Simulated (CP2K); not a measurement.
# [Si2PNH7]+ (SMILES N1[SiH2][PH2+][SiH2]1) at AM1

What is the energy difference between two shapes of [Si2PNH7]+ at AM1? 

The results are computed with CP2K 2026.2.

3 further runs of the same task are left out: 2 that didn't finish, 1 set aside as unsound or not needed.

## 1. The molecule

[Si2PNH7]+: 11 atoms, total charge +1, spin state singlet. SMILES: `N1[SiH2][PH2+][SiH2]1`. The shape is that of a GFN2-xTB optimisation.

Bond lengths: N1–Si2 1.747 Å, Si2–P3 2.317 Å, N1–Si4 1.747 Å, P3–Si4 2.318 Å, N1–H5 1.008 Å, Si2–H6 1.455 Å, Si2–H7 1.456 Å, P3–H8 1.378 Å, P3–H9 1.378 Å, Si4–H10 1.455 Å, Si4–H11 1.455 Å. Some angles: N1–Si2–P3 82.1°, Si2–N1–Si4 116.2°, Si2–P3–Si4 79.6°, N1–Si4–P3 82.1°, N1–Si2–H6 114.3°, N1–Si2–H7 114.3°, P3–Si2–H6 109.6°, P3–Si2–H7 109.5°, Si2–N1–H5 121.9°, Si4–N1–H5 122.0°.

## 2. Energy and gradient at AM1

Input file calc.inp:

```
&GLOBAL
  PROJECT calc
  RUN_TYPE ENERGY_FORCE
  PRINT_LEVEL MEDIUM
&END GLOBAL

&FORCE_EVAL
  METHOD Quickstep
  &DFT
    CHARGE 1
    &QS
      METHOD AM1
      EPS_DEFAULT 1.0E-10
      &SE
        &COULOMB
          CUTOFF [angstrom] 50
          RC_RANGE [angstrom] 0
        &END COULOMB
        &EXCHANGE
          CUTOFF [angstrom] 50
          RC_RANGE [angstrom] 0
        &END EXCHANGE
      &END SE
    &END QS
    ! isolated system
    &POISSON
      PERIODIC NONE
      POISSON_SOLVER ANALYTIC
    &END POISSON
    ! SCF settings
    &SCF
      SCF_GUESS ATOMIC
      EPS_SCF 1.0E-06
      MAX_SCF 80
      &DIAGONALIZATION
        ALGORITHM STANDARD
      &END DIAGONALIZATION
      &MIXING
        METHOD DIRECT_P_MIXING
        ALPHA 0.4
      &END MIXING
    &END SCF
    ! extra output
    &PRINT
      &MOMENTS
        PERIODIC F
        REFERENCE COM
        MAX_MOMENT 1
      &END MOMENTS
      &MO ON
        ENERGIES T
        OCCUPATION_NUMBERS T
        NDIGITS 6
        &EACH
          QS_SCF 0
        &END EACH
        ADD_LAST NUMERIC
      &END MO
      &HIRSHFELD OFF
      &END HIRSHFELD
    &END PRINT
  &END DFT
  &SUBSYS
    ! vacuum box
    &CELL
      ABC 19.5 20.3 20
      PERIODIC NONE
    &END CELL
    &COORD
      N      9.013720    10.611770     9.056595
      Si     9.220380    11.281440    10.656945
      P     10.189880     9.213850    11.050715
      Si     9.616250     8.990030     8.816215
      H      8.574580    11.133480     8.313715
      H      7.987890    11.397470    11.422255
      H     10.237370    12.319080    10.746355
      H      9.651860     8.362820    11.991875
      H     11.512110     9.133470    11.430585
      H     10.824040     8.912470     8.008125
      H      8.576890     7.980920     8.675415
    &END COORD
  &END SUBSYS
  &PRINT
    &FORCES ON
    &END FORCES
  &END PRINT
&END FORCE_EVAL
```

Command:

```bash
$ OMP_NUM_THREADS=1 cp2k.psmp -i calc.inp > calc.out 2>&1
```

What it wrote:

```text
CP2K| version string:                                       CP2K version 2026.2
[...]
 GLOBAL| Method name                                                        CP2K
[...]
 GLOBAL| Run type                                                   ENERGY_FORCE
[...]
                             - Atoms:                                         11
[...]
                             - Spherical basis functions:                     23
[...]
 Number of electrons:                                                         24
[...]
     1 P_Mix/Diag. 0.40E+00    0.0     0.87800036       -16.5205157012 -1.65E+01
[...]
    18 DIIS/Diag.  0.33E-06    0.0     0.00000092       -21.7473759288 -3.72E-11
  *** SCF run converged in    18 steps ***
  Core-core repulsion energy [eV]:                           1434.90187561467201
  Core Hamiltonian energy [eV]:                              -898.01283230870411
  Two-electron integral energy [eV]:                        -2257.33047515299722
  Electronic energy [eV]:                                   -2026.67806988520260
  Total energy [eV]:                                         -591.77619427053048
  Atomic reference energy [eV]:                               598.01618442127290
  Heat of formation [kcal/mol]:                               143.89760274275511
[...]
 SE_DIPOLE| Moment [Debye]         -0.07812000       0.07855516      -0.10717399
 SE_DIPOLE| Derivative [a.u.]       0.00000000       0.00000000       0.00000000
 ENERGY| Total FORCE_EVAL ( QS ) energy [hartree]            -21.747375928769053
 FORCES| Atomic forces [hartree/bohr]
 FORCES|   Atom     x               y               z               |f|
 FORCES|      1  1.54709353E-02 -1.75925322E-02  2.56679170E-02   3.47518199E-02
 FORCES|      2 -1.07098849E-02  8.35443025E-04 -3.43062806E-02   3.59488593E-02
 FORCES|      3 -1.20726342E-04  1.51411567E-04 -5.49082718E-04   5.82230318E-04
 FORCES|      4 -1.60461796E-02  3.04937361E-02 -1.04379379E-02   3.60041438E-02
 FORCES|      5  6.75061902E-03 -8.30909573E-03  1.16899247E-02   1.58513807E-02
 FORCES|      6  3.68975497E-03  2.35382931E-03  1.59217167E-03   4.65723252E-03
 FORCES|      7 -2.98610551E-03 -5.12798938E-04  3.59994080E-03   4.70524842E-03
 FORCES|      8 -3.19442535E-03 -2.74616405E-03  2.79490245E-03   5.05541788E-03
 FORCES|      9  5.03110473E-03  6.17574337E-04  4.11011245E-04   5.08550323E-03
 FORCES|     10 -2.22389743E-03 -3.99606844E-03  7.84971838E-04   4.64009306E-03
 FORCES|     11  4.33880514E-03 -1.29533497E-03 -1.24753844E-03   4.69675153E-03
 FORCES| Sum    -2.42861287E-16 -6.52256027E-16  8.60422844E-16
 FORCES| Total atomic force                                       1.10668288E-15
[...]
```

Run time: 0.24 s. Hardware: 1 thread of Arm Neoverse V2, shared host.

## 3. The distorted shape, same level

Input file run.inp:

```
&FORCE_EVAL
 METHOD QUICKSTEP
 &DFT
  CHARGE 1
  MULTIPLICITY 1
  &QS
   METHOD AM1
   EPS_DEFAULT 1.0E-10
   &SE
    &COULOMB
     CUTOFF [angstrom] 50
     RC_RANGE [angstrom] 0
    &END COULOMB
    &EXCHANGE
     CUTOFF [angstrom] 50
     RC_RANGE [angstrom] 0
    &END EXCHANGE
   &END SE
  &END QS
  &POISSON
   PERIODIC NONE
   POISSON_SOLVER ANALYTIC
  &END POISSON
  &SCF
   SCF_GUESS ATOMIC
   EPS_SCF 1.0E-06
   MAX_SCF 80
   &DIAGONALIZATION
    ALGORITHM STANDARD
   &END DIAGONALIZATION
   &MIXING
    METHOD DIRECT_P_MIXING
    ALPHA 0.4
   &END MIXING
  &END SCF
  &PRINT
   &MOMENTS
    PERIODIC F
    REFERENCE COM
    MAX_MOMENT 1
   &END MOMENTS
   &MO ON
    ENERGIES T
    OCCUPATION_NUMBERS T
    NDIGITS 6
    &EACH
     QS_SCF 0
    &END EACH
    ADD_LAST NUMERIC
   &END MO
   &HIRSHFELD OFF
   &END HIRSHFELD
  &END PRINT
 &END DFT
 &SUBSYS
  &CELL
   ABC [angstrom] 19.5 20.3 20
   PERIODIC NONE
  &END CELL
  &COORD
   N      8.652194    11.584836     9.200826
   Si     9.220380    11.281440    10.656945
   P     10.189880     9.213850    11.050715
   Si     9.616250     8.990030     8.816215
   H      8.574580    11.133480     8.313715
   H      7.987890    11.397470    11.422255
   H     10.237370    12.319080    10.746355
   H      9.651860     8.362820    11.991875
   H     11.512110     9.133470    11.430585
   H     10.824040     8.912470     8.008125
   H      8.576890     7.980920     8.675415
  &END COORD
 &END SUBSYS
 &PRINT
  &FORCES ON
  &END FORCES
 &END PRINT
&END FORCE_EVAL
&GLOBAL
 PROJECT_NAME run
 RUN_TYPE ENERGY_FORCE
 PRINT_LEVEL MEDIUM
&END GLOBAL
```

Command:

```bash
$ OMP_NUM_THREADS=1 cp2k.psmp run.inp > run.out
```

What it wrote:

```text
CP2K| version string:                                       CP2K version 2026.2
[...]
 GLOBAL| Method name                                                        CP2K
[...]
 GLOBAL| Run type                                                   ENERGY_FORCE
[...]
                             - Atoms:                                         11
[...]
                             - Spherical basis functions:                     23
[...]
 Number of electrons:                                                         24
[...]
     1 P_Mix/Diag. 0.40E+00    0.0     0.86896022       -16.5938006881 -1.66E+01
[...]
    33 DIIS/Diag.  0.24E-06    0.0     0.00000077       -21.5466728761  8.95E-13
  *** SCF run converged in    33 steps ***
  Core-core repulsion energy [eV]:                           1369.53318157957005
  Core Hamiltonian energy [eV]:                              -886.89242171996045
  Two-electron integral energy [eV]:                        -2137.91109264408715
  Electronic energy [eV]:                                   -1955.84796804200369
  Total energy [eV]:                                         -586.31478646243386
  Atomic reference energy [eV]:                               598.01618442127290
  Heat of formation [kcal/mol]:                               269.84066870931861
[...]
 SE_DIPOLE| Moment [Debye]         -1.49415136       4.99332855       1.97673804
 SE_DIPOLE| Derivative [a.u.]       0.00000000       0.00000000       0.00000000
 ENERGY| Total FORCE_EVAL ( QS ) energy [hartree]            -21.546672876071504
 FORCES| Atomic forces [hartree/bohr]
 FORCES|   Atom     x               y               z               |f|
 FORCES|      1  1.36673762E-02 -8.95354563E-02 -7.80044390E-02   1.19532789E-01
 FORCES|      2 -1.20656080E-02  5.36977564E-02  3.31795308E-02   6.42643696E-02
 FORCES|      3  2.04081625E-03 -1.02545298E-02 -7.66532415E-03   1.29644709E-02
 FORCES|      4  1.44225486E-03  1.00534140E-02  1.94754001E-02   2.19645724E-02
 FORCES|      5 -1.51505744E-02  3.74180486E-02  1.04075776E-03   4.03823407E-02
 FORCES|      6  3.96956955E-03 -5.26656648E-03  1.98748651E-02   2.09404982E-02
 FORCES|      7  1.04548385E-02 -2.79732478E-03  1.75675688E-02   2.06336654E-02
 FORCES|      8 -3.19519134E-03 -4.25875179E-03  1.57692110E-03   5.55273758E-03
 FORCES|      9  5.43263481E-03 -7.04602113E-04 -9.17092429E-04   5.55437158E-03
 FORCES|     10 -5.08538990E-03  5.08114374E-03 -2.53515399E-03   7.62274346E-03
 FORCES|     11 -1.51072657E-03  6.56686852E-03 -3.59303417E-03   7.63648816E-03
 FORCES| Sum    -2.93168267E-16 -4.16333634E-17  1.19348975E-15
 FORCES| Total atomic force                                       1.22967425E-15
[...]
```

It took 0.24 s on 1 thread of Arm Neoverse V2, shared host.

## 4. Summary of results

Level: AM1.

| quantity | value |
| --- | --- |
| first shape: total energy | -21.74738 Eh |
| first shape: HOMO energy | -14.57 eV |
| first shape: heat of formation at this unrelaxed shape | 143.9 kcal/mol |
| first shape: largest force on an atom | 1.851 eV/Å |
| distorted shape: total energy | -21.54667 Eh |
| distorted shape: HOMO energy | -14.01 eV |
| distorted shape: heat of formation at this unrelaxed shape | 269.8 kcal/mol |
| distorted shape: largest force on an atom | 6.147 eV/Å |
| energy change with the atoms displaced | 5.461 eV |

**Reading.** The first shape isn't relaxed at this level, so the change isn't measured from a minimum. The largest force (first shape) is 1.85 eV/Å: the shape isn't a stationary point for this species at this level.
